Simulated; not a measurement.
# A two-dimensional sheet of Zr₂NO₂ of the M2XT2-fcc type: a line through an energy map, part 2 of 2

How does the energy of a two-dimensional sheet of Zr₂NO₂ of the M2XT2-fcc type (5 atoms in the cell) vary with thickness: height of O4 above O5, all heights scaled alike, at lattice constant a of the sheet (both vectors scaled alike) = 3.244 Å?

DFT PBE+D3(BJ), scalar-relativistic, plane waves, PAW. The steps go on from the part before.

**6. Point (3.244 Å, 4.740 Å)**

input.yaml

```yaml
crystal:
  lattice:
    - [3.244, 0.0, 0.0]
    - [-1.622, 2.8093864099, 0.0]
    - [0.0, 0.0, 34.0]
  atoms:
    - { symbol: Zr, position: [0.3333333333, 0.6666666667, 0.5404240626] }
    - { symbol: Zr, position: [0.6666666667, 0.3333333333, 0.4595759374] }
    - { symbol: "N", position: [0.0, 0.0, 0.5] }
    - { symbol: O, position: [0.6666666667, 0.3333333333, 0.5697058824] }
    - { symbol: O, position: [0.3333333333, 0.6666666667, 0.4302941176] }
  periodic: [true, true, false]
basis:
  ecutwfc: 420
kpoints:
  mp_grid: { grid: [12, 12, 1] }
hamiltonian:
  xc: pbe
  dispersion: d3bj
scf:
  occupations: { method: gaussian, width: 0.1 }
output:
  forces: true
  stress: true
  eigenvalues: true
```

The run is started by

```console
$ dft run input.yaml --threads 1 --pin off --max-ram 3072MiB --backend cpu --events-out ev --progress --plain --runs-dir out
```

Standard output:

```text
Warning: RAYON_NUM_THREADS=1 ignored (pool sized by the plan → 1); use --threads N
Engine: dft, aarch64-unknown-linux-gnu
Pseudopotentials: kind: paw
Pseudopotential: Zr, paw, valence charge 12, recommended cutoff 420 eV (normal), Zr.paw
Pseudopotential: N, paw, valence charge 5, recommended cutoff 420 eV (normal), N.paw
Pseudopotential: O, paw, valence charge 6, recommended cutoff 420 eV (normal), O.paw
Functional definition: PBE
  parameter kappa = 0.804
  parameter beta = 0.06672455060314922
  exchange = pbe_x(kappa = kappa, mu = beta*pi^2/3)
  correlation = pbe_c(beta = beta)
Crystal: 5 atoms, lattice volume = 309.864 Å³
Basis set: ecut = 420 eV, 6173 PW (Γ), exchange–correlation on 48×48×480 points (8 copies of the dense FFT grid, shifted against one another)
Bands: 26, of which v1, the nominal top of the filled ones, is band 21 counted from 1 (20 counted from 0)
Symmetry: 12 space group operations
Space group: P-3m1 (ITA 164), of the structure as read, at distance tolerance 6.8e-5 Å
k-points: 19 of 144
Non-local potential: Zr, projectors of the file, l = 0: 3, l = 1: 2, l = 2: 2, l = 3: 2
Non-local potential: N, projectors of the file, l = 0: 2, l = 1: 2, l = 2: 1
Non-local potential: O, projectors of the file, l = 0: 2, l = 1: 2, l = 2: 1
PAW form: soft (Blöchl's): semilocal exchange-correlation on the pseudo side does not see the compensation charge
PAW one-centre angular grid: Zr, 590 points (default); XC on 64 Gauss nodes
PAW one-centre angular grid: N, 110 points (default); XC on 64 Gauss nodes
PAW one-centre angular grid: O, 110 points (default); XC on 64 Gauss nodes
Initial density: superposition of atomic densities (neutral atoms: chi_scale 0, normalization atom), corrected by the library's trained network
Initial wavefunctions: pseudopotential atomic-orbital guess
Functional: x = pbe(κ = 0.804, μ = 0.2195149727645171), c = pbe(β = 0.06672455060314922)
SCF iter   1: F=—  HF=-9895.330328 eV  |F-HF|=—  |Δ(HF+E_count)|=         —  Δρ=2.28e-3  dr2=1.44e-2  ethr=1.77e-3  ⟨swp⟩=11.1  Hψ=3487  notcnv=0
preconditioner: auto → LDOS  [metal: Δε(μ)=0.007 eV  Ē_g=10.048 eV  σ=0.100 eV  W_gap=0.04  n_scr=20 (ndim 8)  ℏωp=10.5 eV  f_vac=0.773  D(μ)=2.91/eV (n_scr^D=14)  β→1.0]
SCF iter   2: F=—  HF=-9895.331173 eV  |F-HF|=—  |Δ(HF+E_count)|=   8.45e-4  Δρ=1.37e-3  dr2=4.08e-3  ethr=3.51e-5  ⟨swp⟩=3.6  Hψ=1337  notcnv=0  defer=8
SCF iter   3: F=—  HF=-9895.330526 eV  |F-HF|=—  |Δ(HF+E_count)|=   6.47e-4  Δρ=2.54e-4  dr2=2.21e-4  ethr=9.95e-6  ⟨swp⟩=3.6  Hψ=1032  notcnv=0  defer=8
SCF iter   4: F=—  HF=-9895.330526 eV  |F-HF|=—  |Δ(HF+E_count)|=   2.29e-7  Δρ=5.26e-5  dr2=6.89e-6  ethr=5.40e-7  ⟨swp⟩=3.5  Hψ=1108  notcnv=0  defer=8
SCF iter   5: F=—  HF=-9895.330474 eV  |F-HF|=—  |Δ(HF+E_count)|=   5.25e-5  Δρ=1.49e-5  dr2=9.12e-7  ethr=1.68e-8  ⟨swp⟩=3.5  Hψ=1098  notcnv=0  defer=8
SCF iter   6: F=-9895.330475 eV  HF=-9895.330475 eV  |F-HF|=1.86e-7  |Δ(HF+E_count)|=   1.06e-6  Δρ=3.45e-6  dr2=4.40e-8  ethr=2.44e-10  ⟨swp⟩=14.4  Hψ=3685  notcnv=0
SCF 1 converged in 6 iterations: F = -9895.330475 eV  dr2 = 4.40e-8
SCF converged after 6 iterations
Free energy (F): -9895.330475 eV
Harris-Foulkes:  -9895.330475 eV  (|F-HF|=1.86e-7)
Internal energy: -9895.315728 eV  (E = F + TS)
E sigma→0 (E₀):  -9895.323102 eV
Entropy (-TS):   -0.014747 eV (-2.949 meV/atom)
Fermi energy:    -4.802700 eV
--- Per-component energies (eV) ---
  E_band       = -932.343124
  E_kinetic    = 1150.888987
  E_local      = -110689.920329  (includes V_loc(G=0)·N_el)
  E_nonlocal   = 294.938528
  E_hartree    = 54605.350401
  E_xc         = -534.511752
  E_vxc        = -651.134457  (∫ρ·V_xc dr)
  E_paw        = -6348.873323  (= ΣΔE_a)
  E_vpaw       = -247.806157  (= ΣTr[D̂ρ^β])
  E_aug_tail   = 0.005053  (compensation charges beyond the density's cutoff)
  E_ewald      = 51627.887459
  E_disp       = -1.080752  (pairwise vdW)
  E_smearing   = -0.014747  (= −TS)
  E_closure    = 0.000000  (closes the sum)
  Σ components = -9895.330475   (vs F -9895.330475, Δ=0.00e0)
--- Forces (eV/Å), atoms counted from 1 ---
  atom   1  Zr    -0.00000000     0.00000000    -0.22025125
  atom   2  Zr     0.00000000    -0.00000000     0.22025125
  atom   3  N     -0.00000000     0.00000000     0.00000000
  atom   4  O      0.00000000     0.00000000    -0.26500662
  atom   5  O      0.00000000    -0.00000000     0.26500662
  max |Σ_I F_I| component: 5.55e-17 eV/Å
--- 2D stress c σ (N/m, compression-positive) ---
       -1.340933       0.000000       0.000000
        0.000000      -1.340933       0.000000
        0.000000       0.000000       0.000000
  P = ½ c Tr σ = -1.3409 N/m
--- Band table (eV; the first three rows and the last of 19) ---
  k-point 0: bands = ["-54.8754", "-54.8242", "-33.3260", "-32.8707", "-32.5917", "-32.5917", "-32.5584", "-32.5584", "-24.0072", "-23.8354", "-19.9148", "-11.6564", "-10.9640", "-10.9640", "-10.2717", "-10.2717", "-10.1815", "-8.3345", "-7.8339", "-7.8339", "-4.3038", "-4.3038", "-4.0496", "-2.8262", "-2.8262", "-1.8213"]
  k-point 1: bands = ["-54.8681", "-54.8185", "-33.3026", "-32.8843", "-32.6459", "-32.6288", "-32.6082", "-32.5675", "-23.9479", "-23.8054", "-19.9388", "-11.6058", "-10.9421", "-10.8915", "-10.3801", "-10.2249", "-10.0550", "-8.2567", "-8.1581", "-7.9830", "-4.4078", "-4.0909", "-4.0111", "-2.7837", "-2.6854", "-1.8913"]
  k-point 2: bands = ["-54.8480", "-54.8028", "-33.2372", "-32.9766", "-32.8356", "-32.7121", "-32.6508", "-32.5944", "-23.8105", "-23.7346", "-19.9766", "-11.5117", "-10.8411", "-10.7061", "-10.4856", "-10.1092", "-9.7931", "-9.0237", "-8.2875", "-8.0467", "-4.7974", "-3.6958", "-3.6250", "-2.5723", "-2.4849", "-2.0564"]
  k-point 18: bands = ["-54.7390", "-54.7390", "-33.3882", "-33.3882", "-33.2384", "-33.0565", "-32.7841", "-32.7841", "-23.4868", "-23.4868", "-19.7951", "-10.8240", "-10.8240", "-10.5714", "-10.5037", "-9.7882", "-9.3817", "-9.3817", "-8.9350", "-8.9350", "-3.9522", "-3.2705", "-3.2705", "-2.3582", "-1.8829", "-1.8829"]
```

It took 9.1 s on 1 thread of Arm Neoverse V1, shared host; peak memory 0.53 GiB.

From the log: work function 4.80 eV.

**7. Grid point (3.244 Å, 4.821 Å)**

input.yaml

```yaml
crystal:
  lattice:
    - [3.244, 0.0, 0.0]
    - [-1.622, 2.8093864099, 0.0]
    - [0.0, 0.0, 34.0]
  atoms:
    - { symbol: Zr, position: [0.3333333333, 0.6666666667, 0.5411148535] }
    - { symbol: Zr, position: [0.6666666667, 0.3333333333, 0.4588851465] }
    - { symbol: "N", position: [0.0, 0.0, 0.5] }
    - { symbol: O, position: [0.6666666667, 0.3333333333, 0.5708970588] }
    - { symbol: O, position: [0.3333333333, 0.6666666667, 0.4291029412] }
  periodic: [true, true, false]
basis:
  ecutwfc: 420
kpoints:
  mp_grid: { grid: [12, 12, 1] }
hamiltonian:
  xc: pbe
  dispersion: d3bj
scf:
  occupations: { method: gaussian, width: 0.1 }
output:
  forces: true
  stress: true
  eigenvalues: true
```

The run is started by

```console
$ dft run input.yaml --threads 1 --pin off --max-ram 3072MiB --backend cpu --events-out ev --progress --plain --runs-dir out
```

Standard output:

```text
Warning: RAYON_NUM_THREADS=1 ignored (pool sized by the plan → 1); use --threads N
[... 10 set-up lines as earlier in the session ...]
Crystal: 5 atoms, lattice volume = 309.864 Å³
Basis set: ecut = 420 eV, 6173 PW (Γ), exchange–correlation on 48×48×480 points (8 copies of the dense FFT grid, shifted against one another)
Bands: 26, of which v1, the nominal top of the filled ones, is band 21 counted from 1 (20 counted from 0)
[... 2 set-up lines as earlier in the session ...]
k-points: 19 of 144
[... 10 set-up lines as earlier in the session ...]
SCF iter   1: F=—  HF=-9895.283509 eV  |F-HF|=—  |Δ(HF+E_count)|=         —  Δρ=2.18e-3  dr2=1.33e-2  ethr=1.77e-3  ⟨swp⟩=10.9  Hψ=3500  notcnv=0
preconditioner: auto → LDOS  [insulator: Δε(μ)=0.222 eV  Ē_g=9.984 eV  σ=0.100 eV  W_gap=0.51  n_scr=20 (ndim 8)  ℏωp=10.5 eV  f_vac=0.770  D(μ)=2.98/eV (n_scr^D=14)  ε∞_Penn≈2.1  β→1.0]
SCF iter   2: F=—  HF=-9895.284204 eV  |F-HF|=—  |Δ(HF+E_count)|=   6.95e-4  Δρ=1.34e-3  dr2=3.95e-3  ethr=3.23e-5  ⟨swp⟩=3.6  Hψ=1336  notcnv=0  defer=8
SCF iter   3: F=—  HF=-9895.283586 eV  |F-HF|=—  |Δ(HF+E_count)|=   6.19e-4  Δρ=2.47e-4  dr2=2.25e-4  ethr=9.64e-6  ⟨swp⟩=3.3  Hψ=978  notcnv=0  defer=8
SCF iter   4: F=—  HF=-9895.283591 eV  |F-HF|=—  |Δ(HF+E_count)|=   5.14e-6  Δρ=5.53e-5  dr2=1.17e-5  ethr=5.48e-7  ⟨swp⟩=3.4  Hψ=1046  notcnv=0  defer=8
SCF iter   5: F=—  HF=-9895.283473 eV  |F-HF|=—  |Δ(HF+E_count)|=   1.18e-4  Δρ=2.72e-5  dr2=1.96e-6  ethr=2.85e-8  ⟨swp⟩=3.3  Hψ=1108  notcnv=0  defer=8
SCF iter   6: F=—  HF=-9895.283474 eV  |F-HF|=—  |Δ(HF+E_count)|=   1.44e-6  Δρ=5.79e-6  dr2=2.23e-7  ethr=4.79e-9  ⟨swp⟩=2.8  Hψ=987  notcnv=0  defer=8
SCF iter   7: F=-9895.283474 eV  HF=-9895.283474 eV  |F-HF|=1.44e-7  |Δ(HF+E_count)|=   1.97e-7  Δρ=1.84e-6  dr2=9.30e-9  ethr=2.44e-10  ⟨swp⟩=16.7  Hψ=3184  notcnv=0
SCF 1 converged in 7 iterations: F = -9895.283474 eV  dr2 = 9.30e-9
SCF converged after 7 iterations
Free energy (F): -9895.283474 eV
Harris-Foulkes:  -9895.283474 eV  (|F-HF|=1.44e-7)
Internal energy: -9895.268373 eV  (E = F + TS)
E sigma→0 (E₀):  -9895.275924 eV
Entropy (-TS):   -0.015102 eV (-3.020 meV/atom)
Fermi energy:    -4.874165 eV
--- Per-component energies (eV) ---
  E_band       = -934.792505
  E_kinetic    = 1148.843962
  E_local      = -110176.958312  (includes V_loc(G=0)·N_el)
  E_nonlocal   = 294.869161
  E_hartree    = 54348.215045
  E_xc         = -533.946370
  E_vxc        = -650.371818  (∫ρ·V_xc dr)
  E_paw        = -6348.689735  (= ΣΔE_a)
  E_vpaw       = -247.600741  (= ΣTr[D̂ρ^β])
  E_aug_tail   = 0.005039  (compensation charges beyond the density's cutoff)
  E_ewald      = 51373.465906
  E_disp       = -1.073068  (pairwise vdW)
  E_smearing   = -0.015102  (= −TS)
  E_closure    = -0.000000  (closes the sum)
  Σ components = -9895.283474   (vs F -9895.283474, Δ=0.00e0)
--- Forces (eV/Å), atoms counted from 1 ---
  atom   1  Zr    -0.00000000     0.00000000    -0.41250015
  atom   2  Zr    -0.00000000    -0.00000000     0.41250015
  atom   3  N      0.00000000    -0.00000000     0.00000000
  atom   4  O      0.00000000     0.00000000    -0.52496024
  atom   5  O      0.00000000    -0.00000000     0.52496024
  max |Σ_I F_I| component: 2.78e-17 eV/Å
--- 2D stress c σ (N/m, compression-positive) ---
       -2.546448       0.000000       0.000000
        0.000000      -2.546448       0.000000
        0.000000       0.000000       0.000000
  P = ½ c Tr σ = -2.5464 N/m
--- Band table (eV; the first three rows and the last of 19) ---
  k-point 0: bands = ["-54.9869", "-54.9427", "-33.4003", "-32.9858", "-32.6974", "-32.6974", "-32.6691", "-32.6691", "-24.0326", "-23.8766", "-19.9613", "-11.6736", "-10.9084", "-10.9084", "-10.2731", "-10.2731", "-10.2458", "-8.3960", "-7.8455", "-7.8455", "-4.3319", "-4.3319", "-4.1411", "-2.9785", "-2.9785", "-2.0069"]
  k-point 1: bands = ["-54.9798", "-54.9370", "-33.3778", "-32.9954", "-32.7531", "-32.7379", "-32.7133", "-32.6784", "-23.9771", "-23.8478", "-19.9803", "-11.6188", "-10.9009", "-10.8385", "-10.3903", "-10.2281", "-10.1126", "-8.2880", "-8.2022", "-7.9917", "-4.4630", "-4.1265", "-4.0805", "-2.9332", "-2.8469", "-2.0737"]
  k-point 2: bands = ["-54.9602", "-54.9213", "-33.3147", "-33.0739", "-32.9391", "-32.8284", "-32.7544", "-32.7057", "-23.8485", "-23.7798", "-20.0065", "-11.5166", "-10.8246", "-10.6610", "-10.5084", "-10.1171", "-9.8433", "-9.0450", "-8.2911", "-8.1155", "-4.8619", "-3.7770", "-3.6794", "-2.7127", "-2.6579", "-2.2282"]
  k-point 18: bands = ["-54.8555", "-54.8555", "-33.4723", "-33.4723", "-33.3252", "-33.1649", "-32.8889", "-32.8889", "-23.5431", "-23.5431", "-19.7976", "-10.8217", "-10.8217", "-10.6350", "-10.5494", "-9.8239", "-9.4219", "-9.4219", "-9.0022", "-9.0022", "-4.0554", "-3.2929", "-3.2929", "-2.5180", "-2.0833", "-2.0833"]
```

Wall time 9.3 s (1 thread of Arm Neoverse V1, shared host); peak memory 0.53 GiB.

This gives work function 4.87 eV.

**8. Point (3.244 Å, 4.902 Å)**

input.yaml

```yaml
crystal:
  lattice:
    - [3.244, 0.0, 0.0]
    - [-1.622, 2.8093864099, 0.0]
    - [0.0, 0.0, 34.0]
  atoms:
    - { symbol: Zr, position: [0.3333333333, 0.6666666667, 0.5418056444] }
    - { symbol: Zr, position: [0.6666666667, 0.3333333333, 0.4581943556] }
    - { symbol: "N", position: [0.0, 0.0, 0.5] }
    - { symbol: O, position: [0.6666666667, 0.3333333333, 0.5720882353] }
    - { symbol: O, position: [0.3333333333, 0.6666666667, 0.4279117647] }
  periodic: [true, true, false]
basis:
  ecutwfc: 420
kpoints:
  mp_grid: { grid: [12, 12, 1] }
hamiltonian:
  xc: pbe
  dispersion: d3bj
scf:
  occupations: { method: gaussian, width: 0.1 }
output:
  forces: true
  stress: true
  eigenvalues: true
```

The run is started by

```console
$ dft run input.yaml --threads 1 --pin off --max-ram 3072MiB --backend cpu --events-out ev --progress --plain --runs-dir out
```

Standard output:

```text
[... 35 lines left out ...]
SCF 1 converged in 7 iterations: F = -9895.207257 eV  dr2 = 5.04e-9
SCF converged after 7 iterations
Free energy (F): -9895.207257 eV
Harris-Foulkes:  -9895.207257 eV  (|F-HF|=1.11e-7)
Internal energy: -9895.191937 eV  (E = F + TS)
E sigma→0 (E₀):  -9895.199597 eV
Entropy (-TS):   -0.015320 eV (-3.064 meV/atom)
Fermi energy:    -4.947230 eV
--- Per-component energies (eV) ---
  E_band       = -937.172127
  E_kinetic    = 1146.861323
  E_local      = -109663.328864  (includes V_loc(G=0)·N_el)
  E_nonlocal   = 294.814665
  E_hartree    = 54090.754014
  E_xc         = -533.391612
  E_vxc        = -649.623423  (∫ρ·V_xc dr)
  E_paw        = -6348.511847  (= ΣΔE_a)
  E_vpaw       = -247.401962  (= ΣTr[D̂ρ^β])
  E_aug_tail   = 0.005034  (compensation charges beyond the density's cutoff)
  E_ewald      = 51118.670760
  E_disp       = -1.065409  (pairwise vdW)
  E_smearing   = -0.015320  (= −TS)
  E_closure    = -0.000000  (closes the sum)
  Σ components = -9895.207257   (vs F -9895.207257, Δ=0.00e0)
--- Forces (eV/Å), atoms counted from 1 ---
  atom   1  Zr     0.00000000     0.00000000    -0.57630097
  atom   2  Zr     0.00000000    -0.00000000     0.57630097
  atom   3  N      0.00000000    -0.00000000     0.00000000
  atom   4  O     -0.00000000     0.00000000    -0.78004684
  atom   5  O     -0.00000000    -0.00000000     0.78004684
  max |Σ_I F_I| component: 4.63e-17 eV/Å
--- 2D stress c σ (N/m, compression-positive) ---
       -3.654388       0.000000       0.000000
        0.000000      -3.654388       0.000000
        0.000000       0.000000       0.000000
  P = ½ c Tr σ = -3.6544 N/m
--- Band table (eV; the first three rows and the last of 19) ---
  k-point 0: bands = ["-55.0974", "-55.0594", "-33.4753", "-33.0985", "-32.8024", "-32.8024", "-32.7784", "-32.7784", "-24.0580", "-23.9166", "-20.0025", "-11.6910", "-10.8548", "-10.8548", "-10.3083", "-10.2728", "-10.2728", "-8.4559", "-7.8516", "-7.8516", "-4.3649", "-4.3649", "-4.2340", "-3.1261", "-3.1261", "-2.1968"]
  k-point 1: bands = ["-55.0904", "-55.0536", "-33.4536", "-33.1049", "-32.8590", "-32.8456", "-32.8178", "-32.7878", "-24.0061", "-23.8890", "-20.0166", "-11.6320", "-10.8623", "-10.7875", "-10.3994", "-10.2294", "-10.1668", "-8.3300", "-8.2282", "-7.9950", "-4.5225", "-4.1669", "-4.1507", "-3.0777", "-3.0058", "-2.2596"]
  k-point 2: bands = ["-55.0714", "-55.0379", "-33.3928", "-33.1711", "-33.0413", "-32.9422", "-32.8575", "-32.8154", "-23.8857", "-23.8236", "-20.0318", "-11.5211", "-10.8092", "-10.6177", "-10.5306", "-10.1232", "-9.8917", "-9.0601", "-8.2894", "-8.1820", "-4.9273", "-3.8620", "-3.7390", "-2.8479", "-2.8317", "-2.4008"]
  k-point 18: bands = ["-54.9706", "-54.9706", "-33.5568", "-33.5568", "-33.4128", "-33.2717", "-32.9921", "-32.9921", "-23.5971", "-23.5971", "-19.7957", "-10.8160", "-10.8160", "-10.6944", "-10.5929", "-9.8568", "-9.4618", "-9.4618", "-9.0666", "-9.0666", "-4.1615", "-3.3165", "-3.3165", "-2.6750", "-2.2815", "-2.2815"]
```

Run time: 9.3 s. Hardware: 1 thread of Arm Neoverse V1, shared host; peak memory 0.53 GiB.

Read from this run: work function 4.95 eV.

**9. What came out**

What follows sums up all 2 parts.

```
thickness: height of O4 above O5, all heights scaled alike (Å)  step  energy (meV/atom)  slope (meV/atom per Å)  work function of the top face (eV)
                                                         4.417     3                 31                    −262                                4.53
                                                         4.498     4                 13                    −170                                4.60
                                                         4.579     5                3.3                     −82                                4.66
                                                         4.660     –                  0                       1                                4.73
                                                         4.740     6                3.2                      79                                4.80
                                                         4.821     7                 13                     153                                4.87
                                                         4.902     8                 28                     223                                4.95
```

Energies count from the lowest point of the line. Rows without a step come from runs not printed here or follow by symmetry. Slopes come from the forces (and the stress, where the cell changes), not from differences of energies.

What this shows: Along the line the energy is lowest at 4.660 Å. Energies and slopes round the minimum, fitted together, put the minimum at 4.6591 Å, with a curvature of about 1000 meV/atom per Å². The highest point computed, at 4.417 Å, lies 31 meV/atom above the lowest. This is one cut through a surface in two coordinates; it holds the lowest point sampled, which need not be a minimum. Spin polarisation is off in the runs that give these values; a magnetic solution could lie lower.
